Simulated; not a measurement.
# Sn2O: optical response

The task, for Sn2O: get the dielectric function, estimate band transport and compute the clamped-ion elastic constants.

Program: an electronic-structure code. Level of theory: DFT PBEsol, scalar-relativistic, plane waves, PAW. These are calculated values, not measurements.

2 further runs of the same task are left out: 2 set aside as unsound or not needed.

## (1) Starting point

It takes space group Pn-3m (No. 224, cubic). Conventional cell: a = 5.113 Å, b = 5.113 Å, c = 5.113 Å, α = 90.00°, β = 90.00°, γ = 90.00°. Around Sn (site symmetry -3m) lie 2 O at 2.21 Å. O (site symmetry -43m) is surrounded by 4 Sn at 2.21 Å.

Structure file:

```
CELL_PARAMETERS angstrom
5.11342 0.00000 0.00000
0.00000 5.11342 0.00000
0.00000 0.00000 5.11342
ATOMIC_POSITIONS crystal
Sn 0.25000 0.25000 0.25000
Sn 0.75000 0.75000 0.25000
Sn 0.25000 0.75000 0.75000
Sn 0.75000 0.25000 0.75000
O 0.00000 0.00000 0.00000
O 0.50000 0.50000 0.50000
```

This is a trial structure built by rule; it need not be a known or stable form of this composition.

It is the result of an earlier relaxation at this level (volume 22.28 Å³/atom; gap on the mesh: none (metal)).

It is a trial structure (swap of Pb by Sn in Pb2O), so another structure or a mixture of phases may lie lower.

## (2) Dielectric function

Contents of input.yaml:

```yaml
crystal:
  lattice:
    - [5.1134199122, 0.0, 0.0]
    - [0.0, 5.1134199122, 0.0]
    - [0.0, 0.0, 5.1134199122]
  atoms:
    - { symbol: Sn, position: [0.25, 0.25, 0.25] }
    - { symbol: Sn, position: [0.75, 0.75, 0.25] }
    - { symbol: Sn, position: [0.25, 0.75, 0.75] }
    - { symbol: Sn, position: [0.75, 0.25, 0.75] }
    - { symbol: O, position: [0.0, 0.0, 0.0] }
    - { symbol: O, position: [0.5, 0.5, 0.5] }
basis:
  ecutwfc: 420
kpoints:
  mp_grid: { grid: [8, 8, 8] }
hamiltonian:
  xc: pbesol
scf:
  occupations: { method: fermi_dirac, width: 0.15 }
  n_extra_bands: 24
output:
  eigenvalues: true
  optics: { e_range: [0, 14], sigma: 0.1, nscf_kmesh: { grid: [12, 12, 12] } }
checkpoint:
  read: start.run
  write: ck
  compress: false
  write_wavefunctions: false
  write_every: 100000
```

Run with:

```sh
> dft run input.yaml --threads 2 --pin off --max-ram 6144MiB --backend cpu --events-out ev --progress --plain --runs-dir out
```

Output:

```text
Warning: checkpoint.read: basis.xc_grid differs: saved 2, current 1 (points along each axis for each point of the dense box; where the key is left out runs that use forces, runs that use the stress, dielectric runs by a finite field, finite-displacement phonons, runs of phonons.displacement_patterns under a GGA or a meta-GGA, phonons by method: dfpt, dielectric runs by the response, runs on support functions, runs on PAW files under a meta-GGA or a hybrid on one, runs at kind: all_electron or under a hybrid on a GGA, runs under a text's formulas of a gradient, and runs on PAW files that evaluate rPW86 or Becke's exchange or LYP's correlation can take a finer level, which can go by the root key accuracy; a number is taken as typed: the saved number, typed, holds this deck to the state's level, where the deck is accepted there); the SCF iterates at this deck's level from the saved density; a trajectory continued from that state goes on on another energy surface; basis.xc_grid: 2, typed and accepted, keeps it on the saved one
Warning: RAYON_NUM_THREADS=2 ignored (pool sized by the plan → 2); use --threads N
scf.n_extra_bands = 24 over 34 filled bands (N_el = 68.0): the run solves 58 bands
Engine: dft, x86_64-unknown-linux-gnu
Pseudopotentials: kind: paw
Pseudopotential: Sn, paw, valence charge 14, recommended cutoff 420 eV (normal), Sn.paw
Pseudopotential: O, paw, valence charge 6, recommended cutoff 420 eV (normal), O.paw
Functional definition: PBEsol
  exchange = pbesol_x
  correlation = pbesol_c
Crystal: 6 atoms, lattice volume = 133.701 Å³
Basis set: ecut = 420 eV, 2601 PW (Γ)
Bands: 58, of which v1, the nominal top of the filled ones, is band 34 counted from 1 (33 counted from 0)
Symmetry: 48 space group operations
Space group: Pn-3m (ITA 224), of the structure as read, at distance tolerance 5.1e-5 Å
k-points: 35 of 512
Non-local potential: Sn, projectors of the file, l = 0: 2, l = 1: 2, l = 2: 2, l = 3: 2
Non-local potential: O, projectors of the file, l = 0: 2, l = 1: 2, l = 2: 1
PAW form: soft (Blöchl's): semilocal exchange-correlation on the pseudo side does not see the compensation charge
PAW frozen core: Sn, regenerated for the run's functional, and the local potential with it (the file was generated under x = pbe(κ = 0.804, μ = 0.2195149727645171), c = pbe(β = 0.06672455060314922))
PAW frozen core: O, regenerated for the run's functional, and the local potential with it (the file was generated under x = pbe(κ = 0.804, μ = 0.2195149727645171), c = pbe(β = 0.06672455060314922))
PAW one-centre angular grid: Sn, 590 points (default); XC on 64 Gauss nodes
PAW one-centre angular grid: O, 110 points (default); XC on 64 Gauss nodes
Initial density: read from a saved state, or passed on in memory by an earlier SCF of this step, an earlier step, the calling program or the single point that the run made first
Initial wavefunctions: pseudopotential atomic-orbital guess
Functional: x = pbesol(κ = 0.804, μ = 0.12345679012345678), c = pbesol(β = 0.046)
iter 1 solved again at ethr=1.70e-8 eV; its pass at ethr=3.10e-3 eV (dr2=1.15e-5 eV) is discarded
SCF iter   1: F=—  HF=-24918.688717 eV  |F-HF|=—  |Δ(HF+E_count)|=         —  Δρ=1.05e-7  dr2=1.31e-11  ethr=1.70e-8  ⟨swp⟩=9.3  Hψ=18716  notcnv=0  defer=9
eigensolver tolerance schedule: the retry pair's looser diagonalisation over-reported the residual by 883019.89 of it (diagonalisation noise at an unbounded share of the residual, at the tolerance the schedule requests for it); recorded, not acted on — ethr = c·dr2/N_el stays at c = 1.0e-1
preconditioner: auto → Kerker (q_TF=auto, 2.438 Å⁻¹)  [metal: Δε(μ)=0.014 eV  Ē_g=23.292 eV  σ=0.150 eV  W_gap=0.02  n_scr=26 (ndim 8)  ℏωp=26.5 eV  f_vac=0.000  D(μ)=1.80/eV (n_scr^D=6)]
SCF iter   2: F=—  HF=-24918.688717 eV  |F-HF|=—  |Δ(HF+E_count)|=   3.63e-7  Δρ=4.14e-8  dr2=1.07e-12  ethr=1.00e-12  ⟨swp⟩=3.1  Hψ=4033  notcnv=0  defer=4
iter 3 did not close the SCF: its close was put off for the readings that it lacked (scf_convergence_deferred on its scf_iter line)
SCF iter   3: F=-24918.688717 eV  HF=-24918.688717 eV  |F-HF|=1.46e-11  |Δ(HF+E_count)|=  7.28e-12  Δρ=2.73e-8  dr2=5.11e-13  ethr=1.00e-12  ⟨swp⟩=1.0  Hψ=1782  notcnv=0  defer=4
iter 4 did not close the SCF: its close was put off for the readings that it lacked (scf_convergence_deferred on its scf_iter line)
SCF iter   4: F=-24918.688717 eV  HF=-24918.688717 eV  |F-HF|=3.64e-12  |Δ(HF+E_count)|=  2.18e-11  Δρ=4.52e-9  dr2=3.16e-14  ethr=1.00e-12  ⟨swp⟩=1.0  Hψ=1763  notcnv=0  defer=4
iter 5 did not close the SCF: its close was put off for the readings that it lacked (scf_convergence_deferred on its scf_iter line)
SCF iter   5: F=-24918.688717 eV  HF=-24918.688717 eV  |F-HF|=3.64e-12  |Δ(HF+E_count)|=  3.64e-12  Δρ=1.54e-9  dr2=1.68e-15  ethr=1.00e-12  ⟨swp⟩=1.0  Hψ=1773  notcnv=0  defer=5
iter 6 did not close the SCF: its close was put off for the readings that it lacked (scf_convergence_deferred on its scf_iter line)
SCF iter   6: F=-24918.688717 eV  HF=-24918.688717 eV  |F-HF|=1.82e-11  |Δ(HF+E_count)|=  3.64e-12  Δρ=3.86e-10  dr2=1.71e-16  ethr=1.00e-12  ⟨swp⟩=1.0  Hψ=1752  notcnv=0  defer=5
SCF iter   7: F=-24918.688717 eV  HF=-24918.688717 eV  |F-HF|=1.46e-11  |Δ(HF+E_count)|=  7.28e-12  Δρ=1.56e-10  dr2=3.43e-17  ethr=1.00e-12  ⟨swp⟩=9.1  Hψ=8252  notcnv=0
SCF 1 converged in 7 iterations: F = -24918.688717 eV  dr2 = 3.43e-17
NSCF: frozen V_eff on 84 k-points
Optics k sum: 0 of 84 k-points
[...]
SCF converged after 7 iterations
Free energy (F): -24918.688717 eV
Harris-Foulkes:  -24918.688717 eV  (|F-HF|=1.46e-11)
Internal energy: -24918.547211 eV  (E = F + TS)
E sigma→0 (E₀):  -24918.617964 eV
Entropy (-TS):   -0.141506 eV (-23.584 meV/atom)
Fermi energy:    8.766425 eV
--- Per-component energies (eV) ---
  E_band       = -412.136803
  E_kinetic    = 1093.275759
  E_local      = -4486.638091  (includes V_loc(G=0)·N_el)
  E_nonlocal   = -25.555873
  E_hartree    = 2530.852328
  E_xc         = -1661.789894
  E_vxc        = -572.837510  (∫ρ·V_xc dr)
  E_paw        = -16560.385179  (= ΣΔE_a)
  E_vpaw       = -1482.090511  (= ΣTr[D̂ρ^β])
  E_aug_tail   = 0.004767  (compensation charges beyond the density's cutoff)
  E_ewald      = -5809.520964
  E_core_change = 1.209935  (= ΣΔE_core)
  E_smearing   = -0.141506  (= −TS)
  E_closure    = -0.000000  (closes the sum)
  Σ components = -24918.688717   (vs F -24918.688717, Δ=0.00e0)
--- Band table (eV; the first three rows and the last of 35) ---
  k-point 0: bands = ["-12.8607", "-12.2552", "-12.2552", "-12.2359", "-12.2359", "-12.2359", "-12.2194", "-12.2194", "-12.2194", "-12.1612", "-12.1612", "-12.1344", "-12.1344", "-12.1344", "-12.1207", "-12.1207", "-12.1207", "-12.1081", "-12.1081", "-12.1081", "-9.6294", "-9.0084", "1.2975", "2.0223", "2.0223", "2.0223", "3.8672", "3.8672", "3.8672", "6.2001", "6.2001", "8.5714", "8.5714", "8.5714", "10.8779", "10.8779", "10.8779", "11.6699", "14.1572", "14.1572", "14.1572", "14.4846", "14.4846", "14.5691", "14.5691", "14.5691", "16.1541", "16.1541", "16.1541", "20.0217", "21.9527", "21.9527", "21.9527", "22.7158", "22.9359", "24.3743", "24.3743", "25.1181"]
  k-point 1: bands = ["-12.8399", "-12.2526", "-12.2523", "-12.2503", "-12.2316", "-12.2316", "-12.2178", "-12.2169", "-12.2169", "-12.1630", "-12.1597", "-12.1407", "-12.1376", "-12.1366", "-12.1366", "-12.1234", "-12.1234", "-12.1117", "-12.1100", "-12.1100", "-9.5936", "-9.0226", "1.2294", "1.8757", "2.0431", "2.0431", "3.8616", "3.8616", "4.0436", "6.2998", "6.4569", "8.3725", "8.4730", "8.4730", "10.4148", "10.8255", "10.8255", "11.8600", "13.9319", "13.9481", "13.9481", "14.3974", "14.6582", "15.0689", "15.0689", "15.1051", "16.0557", "16.2041", "16.2041", "20.4810", "21.0049", "22.1209", "22.1209", "22.6477", "23.3504", "23.8273", "24.4262", "25.1425"]
  k-point 2: bands = ["-12.7793", "-12.3183", "-12.2453", "-12.2364", "-12.2197", "-12.2197", "-12.2129", "-12.2100", "-12.2100", "-12.1733", "-12.1682", "-12.1552", "-12.1480", "-12.1428", "-12.1428", "-12.1331", "-12.1331", "-12.1206", "-12.1128", "-12.1128", "-9.4985", "-9.0665", "1.0971", "1.5575", "2.0953", "2.0953", "3.8453", "3.8453", "4.5021", "6.5967", "6.8428", "8.2036", "8.2598", "8.2598", "9.5034", "10.6858", "10.6858", "12.2828", "12.8403", "13.8480", "13.8480", "14.4732", "15.0829", "15.6681", "15.6681", "16.0577", "16.4891", "16.6300", "16.6300", "19.7560", "20.6890", "22.1987", "22.5090", "22.5090", "23.7592", "24.3600", "24.5811", "24.6440"]
  k-point 34: bands = ["-12.8450", "-12.2332", "-12.2332", "-12.2332", "-12.2137", "-12.2137", "-12.2137", "-12.2035", "-12.2035", "-12.2035", "-12.1911", "-12.1911", "-12.1377", "-12.1377", "-12.1280", "-12.1280", "-12.1280", "-12.1118", "-12.1118", "-12.1118", "-9.6530", "-8.8173", "1.2709", "1.2709", "1.2709", "3.0459", "3.0459", "3.0459", "5.4847", "7.4989", "7.4989", "7.4989", "7.5948", "7.5948", "7.5948", "10.0975", "13.5608", "13.5608", "13.7315", "13.7315", "13.7315", "16.8718", "16.8718", "16.8718", "17.5152", "17.5152", "17.5152", "18.4278", "18.4278", "18.7609", "18.7609", "18.7609", "19.3184", "19.3184", "19.3184", "22.2127", "22.2127", "22.2127"]
```

Run time: 2.9 min. Hardware: 2 threads of Oxide Virtual Turin-like (Zen 5), shared host; peak memory 1.8 GiB.

The spectrum is a sum over interband transitions of independent particles, without local fields or excitons. The Drude term is undamped. The solved bands cover transitions up to 12.0 eV in what follows. From optics.tsv, light polarised along x (all directions alike):

| E (eV) | n | κ | reflectivity | α (10⁵ cm⁻¹) |
| --- | --- | --- | --- | --- |
| 0.5 | 2.64 | 6.47 | 0.81 | 3.28 |
| 1.0 | 3.67 | 3.26 | 0.55 | 3.31 |
| 1.5 | 4.35 | 3.77 | 0.59 | 5.74 |
| 2.0 | 2.70 | 3.38 | 0.57 | 6.86 |
| 2.5 | 1.71 | 3.29 | 0.62 | 8.34 |
| 3.0 | 1.59 | 2.56 | 0.52 | 7.79 |
| 3.5 | 1.67 | 2.10 | 0.42 | 7.45 |
| 4.0 | 1.63 | 2.15 | 0.44 | 8.72 |
| 4.5 | 1.80 | 2.15 | 0.42 | 9.81 |
| 5.0 | 1.37 | 2.34 | 0.51 | 11.86 |
| 5.5 | 1.05 | 2.12 | 0.52 | 11.82 |
| 6.0 | 0.83 | 1.70 | 0.47 | 10.35 |
| 6.5 | 0.98 | 1.51 | 0.37 | 9.92 |
| 7.0 | 0.81 | 1.41 | 0.38 | 10.01 |
| 7.5 | 0.99 | 1.33 | 0.31 | 10.12 |
| 8.0 | 0.94 | 1.37 | 0.33 | 11.09 |
| 8.5 | 0.90 | 1.30 | 0.32 | 11.21 |
| 9.0 | 0.82 | 1.46 | 0.39 | 13.29 |
| 9.5 | 0.53 | 1.35 | 0.49 | 13.00 |
| 10.0 | 0.52 | 1.12 | 0.42 | 11.36 |
| 10.5 | 0.47 | 0.98 | 0.40 | 10.47 |
| 11.0 | 0.55 | 0.91 | 0.32 | 10.13 |
| 11.5 | 0.63 | 0.83 | 0.25 | 9.67 |
| 12.0 | 0.64 | 0.91 | 0.27 | 11.06 |

## (3) States by energy, for transport

Edit input.yaml of step 2 so:

```diff
@@ -20,6 +20,5 @@
   occupations: { method: fermi_dirac, width: 0.15 }
-  n_extra_bands: 24
 output:
   eigenvalues: true
-  optics: { e_range: [0, 14], sigma: 0.1, nscf_kmesh: { grid: [12, 12, 12] } }
+  states_by_energy: {}
 checkpoint:
```

Run with:

```sh
> dft run input.yaml --threads 2 --pin off --max-ram 6144MiB --backend cpu --events-out ev --progress --plain --runs-dir out
```

Output:

```text
Warning: checkpoint.read: basis.xc_grid differs: saved 2, current 1 (points along each axis for each point of the dense box; where the key is left out runs that use forces, runs that use the stress, dielectric runs by a finite field, finite-displacement phonons, runs of phonons.displacement_patterns under a GGA or a meta-GGA, phonons by method: dfpt, dielectric runs by the response, runs on support functions, runs on PAW files under a meta-GGA or a hybrid on one, runs at kind: all_electron or under a hybrid on a GGA, runs under a text's formulas of a gradient, and runs on PAW files that evaluate rPW86 or Becke's exchange or LYP's correlation can take a finer level, which can go by the root key accuracy; a number is taken as typed: the saved number, typed, holds this deck to the state's level, where the deck is accepted there); the SCF iterates at this deck's level from the saved density; a trajectory continued from that state goes on on another energy surface; basis.xc_grid: 2, typed and accepted, keeps it on the saved one
Warning: RAYON_NUM_THREADS=2 ignored (pool sized by the plan → 2); use --threads N
band count auto-derived: 42 (N_el = 68.0; filled up to band 34; 41 by the electrons, moments and atoms)
Engine: dft, x86_64-unknown-linux-gnu
Pseudopotentials: kind: paw
Pseudopotential: Sn, paw, valence charge 14, recommended cutoff 420 eV (normal), Sn.paw
Pseudopotential: O, paw, valence charge 6, recommended cutoff 420 eV (normal), O.paw
Functional definition: PBEsol
  exchange = pbesol_x
  correlation = pbesol_c
Crystal: 6 atoms, lattice volume = 133.701 Å³
Basis set: ecut = 420 eV, 2601 PW (Γ)
Bands: 42, of which v1, the nominal top of the filled ones, is band 34 counted from 1 (33 counted from 0)
Symmetry: 48 space group operations
Space group: Pn-3m (ITA 224), of the structure as read, at distance tolerance 5.1e-5 Å
k-points: 35 of 512
Non-local potential: Sn, projectors of the file, l = 0: 2, l = 1: 2, l = 2: 2, l = 3: 2
Non-local potential: O, projectors of the file, l = 0: 2, l = 1: 2, l = 2: 1
PAW form: soft (Blöchl's): semilocal exchange-correlation on the pseudo side does not see the compensation charge
PAW frozen core: Sn, regenerated for the run's functional, and the local potential with it (the file was generated under x = pbe(κ = 0.804, μ = 0.2195149727645171), c = pbe(β = 0.06672455060314922))
PAW frozen core: O, regenerated for the run's functional, and the local potential with it (the file was generated under x = pbe(κ = 0.804, μ = 0.2195149727645171), c = pbe(β = 0.06672455060314922))
PAW one-centre angular grid: Sn, 590 points (default); XC on 64 Gauss nodes
PAW one-centre angular grid: O, 110 points (default); XC on 64 Gauss nodes
Initial density: read from a saved state, or passed on in memory by an earlier SCF of this step, an earlier step, the calling program or the single point that the run made first
Initial wavefunctions: pseudopotential atomic-orbital guess
Functional: x = pbesol(κ = 0.804, μ = 0.12345679012345678), c = pbesol(β = 0.046)
iter 1 solved again at ethr=2.51e-8 eV; its pass at ethr=3.10e-3 eV (dr2=1.71e-5 eV) is discarded
SCF iter   1: F=—  HF=-24918.688717 eV  |F-HF|=—  |Δ(HF+E_count)|=         —  Δρ=2.26e-7  dr2=5.65e-11  ethr=2.51e-8  ⟨swp⟩=4.1  Hψ=10463  notcnv=0
eigensolver tolerance schedule: the retry pair's looser diagonalisation over-reported the residual by 302174.79 of it (diagonalisation noise at an unbounded share of the residual, at the tolerance the schedule requests for it); recorded, not acted on — ethr = c·dr2/N_el stays at c = 1.0e-1
preconditioner: auto → Kerker (q_TF=auto, 2.438 Å⁻¹)  [metal: Δε(μ)=0.014 eV  Ē_g=18.278 eV  σ=0.150 eV  W_gap=0.02  n_scr=26 (ndim 8)  ℏωp=26.5 eV  f_vac=0.000  D(μ)=1.80/eV (n_scr^D=6)]
iter 2 did not close the SCF: its close was put off for the readings that it lacked (scf_convergence_deferred on its scf_iter line)
SCF iter   2: F=-24918.688717 eV  HF=-24918.688717 eV  |F-HF|=1.09e-11  |Δ(HF+E_count)|=   4.03e-8  Δρ=1.58e-7  dr2=2.91e-11  ethr=1.00e-12  ⟨swp⟩=3.7  Hψ=3352  notcnv=0
iter 3 did not close the SCF: its close was put off for the readings that it lacked (scf_convergence_deferred on its scf_iter line)
SCF iter   3: F=-24918.688717 eV  HF=-24918.688717 eV  |F-HF|=3.64e-12  |Δ(HF+E_count)|=  3.64e-12  Δρ=1.01e-7  dr2=1.29e-11  ethr=1.00e-12  ⟨swp⟩=1.0  Hψ=1470  notcnv=0
iter 4 did not close the SCF: its close was put off for the readings that it lacked (scf_convergence_deferred on its scf_iter line)
SCF iter   4: F=-24918.688717 eV  HF=-24918.688717 eV  |F-HF|=1.46e-11  |Δ(HF+E_count)|=  1.09e-11  Δρ=3.55e-8  dr2=1.87e-12  ethr=1.00e-12  ⟨swp⟩=1.0  Hψ=1470  notcnv=0
iter 5 did not close the SCF: its close was put off for the readings that it lacked (scf_convergence_deferred on its scf_iter line)
SCF iter   5: F=-24918.688717 eV  HF=-24918.688717 eV  |F-HF|=3.64e-12  |Δ(HF+E_count)|=  3.64e-12  Δρ=1.68e-8  dr2=3.76e-13  ethr=1.00e-12  ⟨swp⟩=1.0  Hψ=1470  notcnv=0
SCF iter   6: F=-24918.688717 eV  HF=-24918.688717 eV  |F-HF|=1.82e-11  |Δ(HF+E_count)|=  1.46e-11  Δρ=1.34e-8  dr2=2.44e-13  ethr=1.00e-12  ⟨swp⟩=1.6  Hψ=3320  notcnv=0
SCF 1 converged in 6 iterations: F = -24918.688717 eV  dr2 = 2.44e-13
NSCF: frozen V_eff on 8 k-points
SCF converged after 6 iterations
Free energy (F): -24918.688717 eV
Harris-Foulkes:  -24918.688717 eV  (|F-HF|=1.82e-11)
Internal energy: -24918.547211 eV  (E = F + TS)
E sigma→0 (E₀):  -24918.617964 eV
Entropy (-TS):   -0.141506 eV (-23.584 meV/atom)
Fermi energy:    8.766425 eV
--- Per-component energies (eV) ---
  E_band       = -412.136815
  E_kinetic    = 1093.275765
  E_local      = -4486.638110  (includes V_loc(G=0)·N_el)
  E_nonlocal   = -25.555871
  E_hartree    = 2530.852342
  E_xc         = -1661.789895
  E_vxc        = -572.837511  (∫ρ·V_xc dr)
  E_paw        = -16560.385180  (= ΣΔE_a)
  E_vpaw       = -1482.090511  (= ΣTr[D̂ρ^β])
  E_aug_tail   = 0.004767  (compensation charges beyond the density's cutoff)
  E_ewald      = -5809.520964
  E_core_change = 1.209935  (= ΣΔE_core)
  E_smearing   = -0.141506  (= −TS)
  E_closure    = 0.000000  (closes the sum)
  Σ components = -24918.688717   (vs F -24918.688717, Δ=0.00e0)
--- Band table (eV; the first three rows and the last of 35) ---
  k-point 0: bands = ["-12.8607", "-12.2552", "-12.2552", "-12.2359", "-12.2359", "-12.2359", "-12.2194", "-12.2194", "-12.2194", "-12.1612", "-12.1612", "-12.1344", "-12.1344", "-12.1344", "-12.1207", "-12.1207", "-12.1207", "-12.1081", "-12.1081", "-12.1081", "-9.6294", "-9.0084", "1.2975", "2.0223", "2.0223", "2.0223", "3.8672", "3.8672", "3.8672", "6.2001", "6.2001", "8.5714", "8.5714", "8.5714", "10.8779", "10.8779", "10.8779", "11.6699", "14.1572", "14.1572", "14.1572", "14.4846"]
  k-point 1: bands = ["-12.8399", "-12.2526", "-12.2523", "-12.2503", "-12.2316", "-12.2316", "-12.2178", "-12.2169", "-12.2169", "-12.1630", "-12.1597", "-12.1407", "-12.1376", "-12.1366", "-12.1366", "-12.1234", "-12.1234", "-12.1117", "-12.1100", "-12.1100", "-9.5936", "-9.0226", "1.2294", "1.8757", "2.0431", "2.0431", "3.8616", "3.8616", "4.0436", "6.2998", "6.4569", "8.3725", "8.4730", "8.4730", "10.4148", "10.8255", "10.8255", "11.8600", "13.9319", "13.9481", "13.9481", "14.3974"]
  k-point 2: bands = ["-12.7793", "-12.3183", "-12.2453", "-12.2364", "-12.2197", "-12.2197", "-12.2129", "-12.2100", "-12.2100", "-12.1733", "-12.1682", "-12.1552", "-12.1480", "-12.1428", "-12.1428", "-12.1331", "-12.1331", "-12.1206", "-12.1128", "-12.1128", "-9.4985", "-9.0665", "1.0971", "1.5575", "2.0953", "2.0953", "3.8453", "3.8453", "4.5021", "6.5967", "6.8428", "8.2036", "8.2598", "8.2598", "9.5034", "10.6858", "10.6858", "12.2828", "12.8403", "13.8480", "13.8480", "14.4732"]
  k-point 34: bands = ["-12.8450", "-12.2332", "-12.2332", "-12.2332", "-12.2137", "-12.2137", "-12.2137", "-12.2035", "-12.2035", "-12.2035", "-12.1911", "-12.1911", "-12.1377", "-12.1377", "-12.1280", "-12.1280", "-12.1280", "-12.1118", "-12.1118", "-12.1118", "-9.6530", "-8.8173", "1.2709", "1.2709", "1.2709", "3.0459", "3.0459", "3.0459", "5.4847", "7.4989", "7.4989", "7.4989", "7.5948", "7.5948", "7.5948", "10.0975", "13.5608", "13.5608", "13.7315", "13.7315", "13.7315", "16.8718"]
```

Run time: 3.7 min. Hardware: 2 threads of Oxide Virtual Turin-like (Zen 5), shared host; peak memory 0.97 GiB.

The run writes states_by_energy.tsv. A short post-processing fills those states by a Fermi function and sums the velocity products: constant relaxation time τ, rigid bands.

| T (K) | S xx, yy, zz (μV/K) | σ/τ xx, yy, zz (10²⁰/(Ω·m·s)) | plasma energy (eV) |
| --- | --- | --- | --- |
| 300 | 13.0, 13.0, 13.0 | 2.4, 2.4, 2.4 | 3.42, 3.42, 3.42 |
| 600 | 12.8, 12.8, 12.8 | 2.4, 2.4, 2.4 | 3.42, 3.42, 3.42 |
| 900 | 4.1, 4.1, 4.1 | 2.5, 2.5, 2.5 | 3.48, 3.48, 3.48 |

(Continued in part 2 of 2.)
